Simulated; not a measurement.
# BiB2Sb (ordered alloy on zincblende lattice): from bands to localised orbitals, part 2 of 3

Aim: build maximally localised Wannier functions for BiB2Sb (ordered alloy on zincblende lattice) from several sets of trial orbitals, and check spreads and centres, and how well the models interpolate the bands. Plan: PBE, anion s p, 4×4×4; PBE, anion s p, 4×4×2; PBE, anion s p, 6×6×4; PBE, anion p, 4×4×4; PBE, all s p, disentangled, 4×4×4; r2SCAN, anion s p, 4×4×4; r2SCAN, all s p, disentangled, 4×4×4; HSE06, anion s p, 4×4×4; HSE06, all s p, disentangled, 4×4×4 (level, trial orbitals, Wannier mesh).

Plane waves, PAW; no spin-orbit coupling unless a run is so named. The steps go on from the part before.

## 5. PBE, anion p, 4×4×4

input.yaml reads:

```yaml
crystal:
  lattice:
    - [3.7932038829, 0.0, 0.0]
    - [0.0, 3.7932038829, 0.0]
    - [0.0, 0.0, 5.3645596203]
  atoms:
    - { symbol: Sb, position: [0.0, 0.0, 0.0] }
    - { symbol: B, position: [0.0, 0.5, 0.7618180387] }
    - { symbol: Bi, position: [0.5, 0.5, 0.5] }
    - { symbol: B, position: [0.5, 0.0, 0.2381819613] }
kpoints:
  mp_grid: { grid: [6, 6, 4] }
  band_path:
    path:
      - [[0.0, 0.0, 0.0], [3.464933597714e-53, 0.5, 1.844924719987e-68], [0.5, 0.5, 8.699578180836e-33], [0.0, 0.0, 0.0], [3.18770981206e-49, -1.078327280621e-84, 0.5], [-1.168219432947e-49, 0.5, 0.5], [0.5, 0.5, 0.5], [3.18770981206e-49, -1.078327280621e-84, 0.5]]
      - [[3.464933597714e-53, 0.5, 1.844924719987e-68], [-1.168219432947e-49, 0.5, 0.5]]
      - [[0.5, 0.5, 8.699578180836e-33], [0.5, 0.5, 0.5]]
    npoints: 10
hamiltonian:
  xc: pbe
scf:
  occupations: { method: fixed }
  n_extra_bands: 6
output:
  forces: false
  stress: false
  eigenvalues: true
  wannier:
    kmesh: [4, 4, 4]
    projections: [{ species: Sb, l: p, shell: 5 }]
    minimise: true
    write_hr: true
    conv_tol: 1.0e-08
    max_iter: 3000
```

Launch:

```console
dft run input.yaml --threads 4 --pin off --max-ram 3686MiB --backend cpu --events-out ev --progress --plain --runs-dir out
```

Output, shortened:

```text
Warning: RAYON_NUM_THREADS=4 ignored (pool sized by the plan → 4); use --threads N
scf.n_extra_bands = 6 over 18 filled bands (N_el = 36.0): the run solves 24 bands
[...]
Pseudopotentials: kind: paw
Pseudopotential: Sb, paw, valence charge 15, recommended cutoff 420 eV (normal), Sb.paw
Pseudopotential: B, paw, valence charge 3, recommended cutoff 420 eV (normal), B.paw
Pseudopotential: Bi, paw, valence charge 15, recommended cutoff 420 eV (normal), Bi.paw
[...]
SCF converged after 6 iterations
Free energy (F): -19190.497359 eV
[...]
E sigma→0 (E₀):  -19190.497359 eV
Fermi energy:    10.616047 eV
[...]
--- Band table (eV; the first three rows and the last of 30) ---
[... band rows left out ...]
[...]
Wannier search: line search 1 of at most 3000: gauge-dependent spread (as the search counts it) 1.0986797 Å², largest recent change 6.6e-2 Å² and fall left 3.3e-4 Å² against conv_tol 1.0e-8 Å², 0 stops escaped
```

It took 4.2 s on 4 threads of Arm Neoverse V1, shared host; peak memory 0.37 GiB.

wannier.win names the bands that the functions span: combinations of 13-17 (counted from 1; 18 are filled). Combinations are drawn from entangled bands, so such a model needn't follow any one band.

The head of wannier.spreads.toml:

```toml
omega_i_ang2 = 16.178592787053848
omega_d_ang2 = 0.15457336456099405
omega_od_ang2 = 0.7851642196352284
omega_total_ang2 = 17.11833037125007
least_projectability = 0.3259215975277152
b_vectors_match_mmn = true
n_iter = 27
converged = true
rejected_fitted_steps = 1
```

The functions (centres in Å, on-site energies from the top of the filled bands):

```
n       x      y       z  spread (Å²)  on-site (eV)  nearest atoms  distance (Å)
1   0.494  0.000   0.265        5.836        -5.388            Sb1          0.56
2  -0.494  0.000   0.265        5.836        -5.388            Sb1          0.56
3   0.000  0.000  -0.511        5.446        -5.080            Sb1          0.51
```

The largest hoppings ⟨m, 0|H|n, R⟩, one of each Hermitian pair (signs follow the phases of the functions):

```
m  n      R  distance (Å)  t (eV)
3  3  0 1 0          3.79   1.141
1  2  1 0 0          2.81   1.083
1  1  1 0 0          3.79   0.433
2  2  1 0 0          3.79   0.433
2  1  1 0 0          4.78   0.333
1  2  0 0 0          0.99   0.301
3  2  0 1 0          3.90  -0.266
3  1  0 1 0          3.90   0.266
```

Interpolated bands at the corners of the path, eV from the top of the filled bands:

```
point     e1     e2     e3
    Γ  -7.96  -3.60  -3.60
    X  -6.24  -4.90  -2.06
    M  -7.84  -7.84  -3.77
    Γ  -7.96  -3.60  -3.60
    Z  -4.50  -2.64  -2.64
    R  -7.99  -7.55  -2.00
    A  -6.58  -6.58  -4.39
    Z  -4.50  -2.64  -2.64
    X  -6.24  -4.90  -2.06
    R  -7.99  -7.55  -2.00
    M  -7.84  -7.84  -3.77
    A  -6.58  -6.58  -4.39
```

Along the path each interpolated band stays within 1.06, 1.39, 0.32 eV of the nearest computed level, from the lowest band up.

Misses of an eV or more mean that the model does not follow those bands.

## 6. PBE, all s p, disentangled, 4×4×4

input.yaml: that of step 5 with these lines changed.

```diff
@@ -22,3 +22,3 @@
   occupations: { method: fixed }
-  n_extra_bands: 6
+  n_extra_bands: 16
 output:
@@ -29,3 +29,9 @@
     kmesh: [4, 4, 4]
-    projections: [{ species: Sb, l: p, shell: 5 }]
+    projections:
+      - { species: Sb, l: s, shell: 5 }
+      - { species: Sb, l: p, shell: 5 }
+      - { species: B, l: s, shell: 2 }
+      - { species: B, l: p, shell: 2 }
+      - { species: Bi, l: s, shell: 6 }
+      - { species: Bi, l: p, shell: 6 }
     minimise: true
@@ -34 +40,6 @@
     max_iter: 3000
+    disentanglement: { window: [-15.38, 27.26], frozen_window: [2.62, 12.76] }
+  write_density: true
+  write_potential: true
+  elf: true
+  volumetric_format: npy
```

Launch:

```console
dft run input.yaml --threads 4 --pin off --max-ram 3686MiB --backend cpu --events-out ev --progress --plain --runs-dir out
```

Output:

```text
Warning: RAYON_NUM_THREADS=4 ignored (pool sized by the plan → 4); use --threads N
scf.n_extra_bands = 16 over 18 filled bands (N_el = 36.0): the run solves 34 bands
[... 10 set-up lines as earlier in the session ...]
Crystal: 4 atoms, lattice volume = 77.187 Å³
Basis set: ecut = 420 eV, 1489 PW (Γ)
Bands: 34, of which v1, the nominal top of the filled ones, is band 18 counted from 1 (17 counted from 0)
[... 2 set-up lines as earlier in the session ...]
k-points: 30 of 144 (time reversal used)
[... 10 set-up lines as earlier in the session ...]
SCF iter   1: F=—  HF=-19190.498578 eV  |F-HF|=—  |Δ(HF+E_count)|=         —  Δρ=2.13e-3  dr2=4.95e-3  ethr=1.77e-3  ⟨swp⟩=5.0  Hψ=3769  notcnv=0  defer=414
preconditioner: auto → Resta (q_TF=auto, 2.403 Å⁻¹)  ε∞=2.5  [insulator: Δε(μ)=0.632 eV  Ē_g=13.939 eV  n_scr=20 (ndim 8)  ℏωp=16.9 eV  f_vac=0.006  ε∞_Penn≈2.5]
SCF iter   2: F=—  HF=-19190.496954 eV  |F-HF|=—  |Δ(HF+E_count)|=   1.62e-3  Δρ=8.15e-4  dr2=6.27e-4  ethr=1.37e-5  ⟨swp⟩=2.3  Hψ=1873  notcnv=0  defer=417
SCF iter   3: F=—  HF=-19190.497168 eV  |F-HF|=—  |Δ(HF+E_count)|=   2.15e-4  Δρ=4.62e-4  dr2=2.26e-4  ethr=1.74e-6  ⟨swp⟩=2.3  Hψ=1281  notcnv=0  defer=417
SCF iter   4: F=—  HF=-19190.497356 eV  |F-HF|=—  |Δ(HF+E_count)|=   1.88e-4  Δρ=7.56e-5  dr2=6.62e-6  ethr=6.27e-7  ⟨swp⟩=2.0  Hψ=1013  notcnv=0  defer=403
SCF iter   5: F=—  HF=-19190.497358 eV  |F-HF|=—  |Δ(HF+E_count)|=   2.28e-6  Δρ=1.67e-5  dr2=1.65e-7  ethr=1.84e-8  ⟨swp⟩=2.0  Hψ=977  notcnv=0  defer=289
SCF iter   6: F=-19190.497359 eV  HF=-19190.497359 eV  |F-HF|=3.57e-9  |Δ(HF+E_count)|=   4.57e-7  Δρ=3.67e-6  dr2=1.30e-8  ethr=2.78e-10  ⟨swp⟩=12.1  Hψ=6447  notcnv=0
SCF 1 converged in 6 iterations: F = -19190.497359 eV  dr2 = 1.30e-8
NSCF: frozen V_eff on 93 k-points
NSCF: frozen V_eff on 21 k-points
the Wannier pass solved 21 of the 64 points of its mesh, and has the states at the others by symmetry: states obtained by the crystal's operations at points that were solved too leave a residual of 3.16e-13 eV (read by the count's bands and the next), within 8.33e-6 eV
NSCF: frozen V_eff on 21 k-points
the Wannier pass solved 21 of the 64 points of its mesh, and has the states at the others by symmetry: states obtained by the crystal's operations at points that were solved too leave a residual of 4.38e-13 eV (read by the count's bands and the next), within 8.33e-6 eV
SCF converged after 6 iterations
Free energy (F): -19190.497359 eV
Harris-Foulkes:  -19190.497359 eV  (|F-HF|=3.57e-9)
Internal energy: -19190.497359 eV  (E = F + TS)
E sigma→0 (E₀):  -19190.497359 eV
Fermi energy:    10.616060 eV
--- Per-component energies (eV) ---
  E_band       = -237.189415
  E_kinetic    = 602.869259
  E_local      = -3152.529354  (includes V_loc(G=0)·N_el)
  E_nonlocal   = 948.678035
  E_hartree    = 1235.220689
  E_xc         = -350.680962
  E_vxc        = -313.022655  (∫ρ·V_xc dr)
  E_paw        = -15400.875920  (= ΣΔE_a)
  E_vpaw       = -793.627792  (= ΣTr[D̂ρ^β])
  E_aug_tail   = -0.000435  (compensation charges beyond the density's cutoff)
  E_ewald      = -3073.178671
  E_smearing   = -0.000000  (= −TS)
  E_closure    = 0.000000  (closes the sum)
  Σ components = -19190.497359   (vs F -19190.497359, Δ=0.00e0)
--- Band table (eV; the first three rows and the last of 30) ---
  k-point 0: bands = ["-18.7918", "-18.7771", "-18.7771", "-18.7650", "-18.7381", "-12.4470", "-12.3677", "-12.3677", "-12.3450", "-12.3093", "-3.3403", "0.2693", "2.6554", "7.0111", "7.0111", "10.4877", "10.6161", "10.6161", "11.4657", "11.6386", "12.1658", "13.4978", "13.4978", "13.5527", "17.6722", "19.6467", "19.6467", "19.6680", "21.5298", "21.6097", "21.6097", "22.0546", "22.2445", "24.2678"]
  k-point 1: bands = ["-18.7918", "-18.7772", "-18.7772", "-18.7649", "-18.7381", "-12.4471", "-12.3681", "-12.3681", "-12.3442", "-12.3093", "-3.0742", "-0.7660", "4.0780", "7.3179", "7.3179", "8.8941", "9.6547", "9.6547", "11.2609", "12.3748", "12.8281", "13.3567", "14.6955", "14.6955", "18.6116", "18.6422", "18.6422", "19.1865", "19.3253", "22.1500", "22.1791", "22.1791", "23.8961", "23.9078"]
  k-point 2: bands = ["-18.7919", "-18.7772", "-18.7772", "-18.7648", "-18.7381", "-12.4471", "-12.3685", "-12.3685", "-12.3435", "-12.3093", "-2.5512", "-1.7511", "6.1185", "6.8161", "7.9805", "7.9805", "8.5623", "8.5623", "11.4242", "12.0964", "13.5473", "13.5609", "16.5780", "16.5780", "16.8303", "16.8303", "17.5286", "18.4839", "21.6549", "22.2754", "22.4722", "23.5703", "23.8991", "23.8991"]
  k-point 29: bands = ["-18.7830", "-18.7830", "-18.7528", "-18.7524", "-18.7502", "-12.3952", "-12.3952", "-12.3541", "-12.3167", "-12.3039", "-0.2984", "0.9016", "2.9761", "2.9761", "5.9062", "5.9062", "6.2287", "6.3097", "14.2363", "14.5888", "14.5888", "15.0183", "15.9190", "15.9190", "16.7729", "16.7825", "19.7670", "20.5383", "22.3674", "23.3782", "23.9497", "23.9497", "25.0485", "25.0485"]
Wannier search: line search 1 of at most 3000: gauge-dependent spread (as the search counts it) 21.4144922 Å², largest recent change 7.7e0 Å² and fall left 5.1e0 Å² against conv_tol 1.0e-8 Å², 0 stops escaped
```

It took 9.9 s on 4 threads of Arm Neoverse V1, shared host; peak memory 0.44 GiB.

The windows are typed on the program's own energy scale, on which the last band filled by count tops at 10.62 eV.

The head of wannier.spreads.toml:

```toml
omega_i_ang2 = 23.138310373651393
omega_d_ang2 = 0.0316110613212613
omega_od_ang2 = 3.4716954387791787
omega_total_ang2 = 26.641616873751833
least_projectability = -4.2917767550051304e-16
b_vectors_match_mmn = true
n_iter = 61
converged = true
rejected_fitted_steps = 1
dis_converged = true
dis_n_iter = 87
dis_n_moved = 1
dis_level_miss = 0.01624717339154961
```

The functions (centres in Å, on-site energies from the top of the filled bands):

| n | x | y | z | spread (Å²) | on-site (eV) | nearest atoms | distance (Å) |
| --- | --- | --- | --- | --- | --- | --- | --- |
| 1 | 0.689 | 0.000 | -0.514 | 1.520 | 0.020 | Sb1 | 0.86 |
| 2 | 0.000 | 0.689 | 0.514 | 1.520 | 0.021 | Sb1 | 0.86 |
| 3 | -0.689 | 0.000 | -0.514 | 1.520 | 0.020 | Sb1 | 0.86 |
| 4 | 0.000 | -0.689 | 0.514 | 1.520 | 0.021 | Sb1 | 0.86 |
| 5 | 0.000 | 1.492 | 3.781 | 1.442 | 0.453 | B2 | 0.51 |
| 6 | 1.493 | 0.000 | 1.578 | 1.443 | 0.483 | B4 | 0.50 |
| 7 | 0.468 | 1.897 | 4.408 | 1.395 | -0.212 | B2 | 0.57 |
| 8 | -0.468 | 1.897 | 4.408 | 1.395 | -0.212 | B2 | 0.57 |
| 9 | 0.000 | 2.301 | 3.781 | 1.442 | 0.453 | B2 | 0.51 |
| 10 | 1.897 | 0.469 | 0.956 | 1.399 | -0.183 | B4 | 0.57 |
| 11 | 2.301 | 0.000 | 1.578 | 1.443 | 0.483 | B4 | 0.50 |
| 12 | 1.897 | -0.469 | 0.956 | 1.399 | -0.183 | B4 | 0.57 |
| 13 | 0.000 | 0.000 | 2.682 | 2.323 | 5.821 | 4 atoms | 2.36 |
| 14 | 1.897 | 2.146 | 2.800 | 2.289 | 1.359 | Bi3 | 0.28 |
| 15 | 1.897 | 1.897 | 2.464 | 2.303 | 1.376 | Bi3 | 0.22 |
| 16 | 1.897 | 1.647 | 2.800 | 2.289 | 1.359 | Bi3 | 0.28 |

The largest hoppings ⟨m, 0|H|n, R⟩, one of each Hermitian pair (moduli):

| m | n | R | distance (Å) | |t| (eV) |
| --- | --- | --- | --- | --- |
| 1 | 3 | 0 0 0 | 1.38 | 2.308 |
| 2 | 4 | 0 0 0 | 1.38 | 2.305 |
| 3 | 4 | 0 0 0 | 1.42 | 2.144 |
| 2 | 3 | 0 0 0 | 1.42 | 2.144 |
| 1 | 2 | 0 0 0 | 1.42 | 2.144 |
| 1 | 4 | 0 0 0 | 1.42 | 2.144 |
| 16 | 12 | 0 1 0 | 2.49 | 2.142 |
| 10 | 14 | 0 0 0 | 2.49 | 2.142 |

Interpolated bands at the corners of the path, eV from the top of the filled bands (the lowest 8 left out):

```
point    e9   e10   e11   e12   e13   e14   e15    e16
    Γ  1.02  1.55  2.92  2.92  3.00  8.08  9.11   9.11
    X  2.57  4.90  5.20  5.27  5.48  5.71  6.46  10.05
    M  0.80  0.80  1.70  8.89  8.90  9.11  9.11   9.28
    Γ  1.02  1.55  2.92  2.92  3.00  8.08  9.11   9.11
    Z  1.48  2.99  3.15  6.01  6.01  6.26  6.26   7.51
    R  1.35  4.37  4.74  4.77  5.05  7.43  7.54   9.65
    A  4.38  4.38  5.11  5.57  5.57  6.17  7.91   9.15
    Z  1.48  2.99  3.15  6.01  6.01  6.26  6.26   7.51
    X  2.57  4.90  5.20  5.27  5.48  5.71  6.46  10.05
    R  1.35  4.37  4.74  4.77  5.05  7.43  7.54   9.65
    M  0.80  0.80  1.70  8.89  8.90  9.11  9.11   9.28
    A  4.38  4.38  5.11  5.57  5.57  6.17  7.91   9.15
```

Along the path each interpolated band stays within 0.68, 0.04, 0.06, 0.09, 0.16, 0.11, 0.11, 0.14, 0.40, 0.38, 0.59, 0.50 and so on, 1.24 at most for the rest, eV of the nearest computed level, from the lowest band up; bands outside the frozen window needn't match, and between the mesh's points a coarse mesh lets the others stray too.

Misses of an eV or more mean that the model does not follow those bands.

The least projectability is 0.00: some state is hardly reached by the trial orbitals.

## 7. r2SCAN, anion s p, 4×4×4

input.yaml: that of step 6 with these lines changed.

```diff
@@ -19,6 +19,6 @@
 hamiltonian:
-  xc: pbe
+  xc: r2scan
 scf:
   occupations: { method: fixed }
-  n_extra_bands: 16
+  n_extra_bands: 6
 output:
@@ -29,9 +29,3 @@
     kmesh: [4, 4, 4]
-    projections:
-      - { species: Sb, l: s, shell: 5 }
-      - { species: Sb, l: p, shell: 5 }
-      - { species: B, l: s, shell: 2 }
-      - { species: B, l: p, shell: 2 }
-      - { species: Bi, l: s, shell: 6 }
-      - { species: Bi, l: p, shell: 6 }
+    projections: [{ species: Sb, l: s, shell: 5 }, { species: Sb, l: p, shell: 5 }]
     minimise: true
@@ -40,6 +34 @@
     max_iter: 3000
-    disentanglement: { window: [-15.38, 27.26], frozen_window: [2.62, 12.76] }
-  write_density: true
-  write_potential: true
-  elf: true
-  volumetric_format: npy
```

Launch:

```console
dft run input.yaml --threads 4 --pin off --max-ram 3686MiB --backend cpu --events-out ev --progress --plain --runs-dir out
```

Output, shortened:

```text
Warning: RAYON_NUM_THREADS=4 ignored (pool sized by the plan → 4); use --threads N
scf.n_extra_bands = 6 over 18 filled bands (N_el = 36.0): the run solves 24 bands
[...]
[... 1 set-up line as earlier in the session ...]
Pseudopotential: Sb, paw, valence charge 15, recommended cutoff 500 eV (meta_gga), Sb.paw
Pseudopotential: B, paw, valence charge 3, recommended cutoff 500 eV (meta_gga), B.paw
Pseudopotential: Bi, paw, valence charge 15, recommended cutoff 500 eV (meta_gga), Bi.paw
[...]
SCF converged after 6 iterations
Free energy (F): -19221.103826 eV
[...]
E sigma→0 (E₀):  -19221.103826 eV
Fermi energy:    10.578334 eV
[...]
--- Band table (eV; the first three rows and the last of 30) ---
[... band rows left out ...]
[...]
Wannier search: line search 1 of at most 3000: gauge-dependent spread (as the search counts it) 4.1277373 Å², largest recent change 1.9e-1 Å² and fall left 3.4e-3 Å² against conv_tol 1.0e-8 Å², 0 stops escaped
```

Run time: 8.2 s. Hardware: 4 threads of Arm Neoverse V1, shared host; peak memory 0.51 GiB.

wannier.win names the bands that the functions span: combinations of 11-17 (counted from 1; 18 are filled). Combinations are drawn from entangled bands, so such a model needn't follow any one band.

The head of wannier.spreads.toml:

```toml
omega_i_ang2 = 12.635493076343522
omega_d_ang2 = 0.05344969369985826
omega_od_ang2 = 0.8559765947319629
omega_total_ang2 = 13.544919364775343
least_projectability = 0.5708941760597852
b_vectors_match_mmn = true
n_iter = 23
converged = true
rejected_fitted_steps = 1
```

The functions (centres in Å, on-site energies from the top of the filled bands):

| n | x | y | z | spread (Å²) | on-site (eV) | nearest atoms | distance (Å) |
| --- | --- | --- | --- | --- | --- | --- | --- |
| 1 | 0.000 | -0.880 | -0.652 | 3.386 | -7.455 | Sb1 | 1.09 |
| 2 | -0.880 | 0.000 | 0.652 | 3.386 | -7.455 | Sb1 | 1.09 |
| 3 | 0.880 | 0.000 | 0.652 | 3.386 | -7.455 | Sb1 | 1.09 |
| 4 | 0.000 | 0.880 | -0.652 | 3.386 | -7.455 | Sb1 | 1.09 |

Along the path each interpolated band stays within 1.90, 3.33, 1.18, 0.31 eV of the nearest computed level, from the lowest band up.

Misses of an eV or more mean that the model does not follow those bands.

## 8. r2SCAN, all s p, disentangled, 4×4×4

input.yaml: that of step 7 with these lines changed.

```diff
@@ -22,3 +22,3 @@
   occupations: { method: fixed }
-  n_extra_bands: 6
+  n_extra_bands: 16
 output:
@@ -29,3 +29,9 @@
     kmesh: [4, 4, 4]
-    projections: [{ species: Sb, l: s, shell: 5 }, { species: Sb, l: p, shell: 5 }]
+    projections:
+      - { species: Sb, l: s, shell: 5 }
+      - { species: Sb, l: p, shell: 5 }
+      - { species: B, l: s, shell: 2 }
+      - { species: B, l: p, shell: 2 }
+      - { species: Bi, l: s, shell: 6 }
+      - { species: Bi, l: p, shell: 6 }
     minimise: true
@@ -34 +40,6 @@
     max_iter: 3000
+    disentanglement: { window: [-15.42, 27.33], frozen_window: [2.58, 12.83] }
+  write_density: true
+  write_potential: true
+  elf: true
+  volumetric_format: npy
```

Launch:

```console
dft run input.yaml --threads 4 --pin off --max-ram 3686MiB --backend cpu --events-out ev --progress --plain --runs-dir out
```

Output, shortened:

```text
Warning: RAYON_NUM_THREADS=4 ignored (pool sized by the plan → 4); use --threads N
scf.n_extra_bands = 16 over 18 filled bands (N_el = 36.0): the run solves 34 bands
[...]
[... 4 set-up lines as earlier in the session ...]
Functional definition: r2SCAN
[...]
Crystal: 4 atoms, lattice volume = 77.187 Å³
[...]
SCF converged after 6 iterations
Free energy (F): -19221.103826 eV
[...]
E sigma→0 (E₀):  -19221.103826 eV
Fermi energy:    10.578333 eV
[...]
--- Band table (eV; the first three rows and the last of 30) ---
[...]
Wannier search: line search 1 of at most 3000: gauge-dependent spread (as the search counts it) 10.0717181 Å², largest recent change 2.8e0 Å² and fall left 7.9e-3 Å² against conv_tol 1.0e-8 Å², 0 stops escaped
WARN: <dir> by an estimate from the overlaps, the levels of the selected subspace lie 0.022 eV from the frozen bands on average, midway between mesh points. Up to 0.02 eV counts as a good interpolation. More projections, another frozen window or a finer output.wannier.kmesh can bring them closer
```

Run time: 17 s. Hardware: 4 threads of Arm Neoverse V1, shared host; peak memory 0.59 GiB.

The windows are typed on the program's own energy scale, on which the last band filled by count tops at 10.58 eV.

The head of wannier.spreads.toml:

```toml
omega_i_ang2 = 20.13843121923918
omega_d_ang2 = 0.035491722913992094
omega_od_ang2 = 3.0212370043273755
omega_total_ang2 = 23.195159946480548
least_projectability = 0.7721086021129214
b_vectors_match_mmn = true
n_iter = 32
converged = true
rejected_fitted_steps = 1
dis_converged = true
dis_n_iter = 151
dis_n_moved = 0
dis_level_miss = 0.022019592136430594
```

The functions (centres in Å, on-site energies from the top of the filled bands):

```csv
n,x,y,z,spread (Å²),on-site (eV),nearest atoms,distance (Å)
1,0.000,0.691,0.496,1.587,-0.369,Sb1,0.85
2,-0.691,0.000,-0.496,1.587,-0.369,Sb1,0.85
3,0.691,0.000,-0.496,1.587,-0.369,Sb1,0.85
4,0.000,-0.691,0.496,1.587,-0.369,Sb1,0.85
5,0.475,1.897,4.433,1.291,-0.584,B2,0.59
6,1.897,-0.475,0.932,1.291,-0.584,B4,0.59
7,0.000,1.419,3.757,1.269,-0.546,B2,0.58
8,-0.475,1.897,4.433,1.291,-0.584,B2,0.59
9,0.000,2.374,3.757,1.269,-0.546,B2,0.58
10,1.419,0.000,1.608,1.269,-0.546,B4,0.58
11,2.374,0.000,1.608,1.269,-0.546,B4,0.58
12,1.897,0.475,0.932,1.291,-0.584,B4,0.59
13,1.241,1.897,2.230,1.652,-0.887,Bi3,0.80
14,1.897,1.241,3.135,1.652,-0.887,Bi3,0.80
15,2.552,1.897,2.230,1.652,-0.887,Bi3,0.80
16,1.897,2.552,3.135,1.652,-0.887,Bi3,0.80
```

Along the path each interpolated band stays within 0.31, 0.07, 0.04, 0.13, 0.10, 0.11, 0.15, 0.10, 0.21, 0.33, 0.43, 0.50 and so on, 1.48 at most for the rest, eV of the nearest computed level, from the lowest band up; bands outside the frozen window needn't match, and between the mesh's points a coarse mesh lets the others stray too.

Misses of an eV or more mean that the model does not follow those bands.

[end of part 2 of 3]
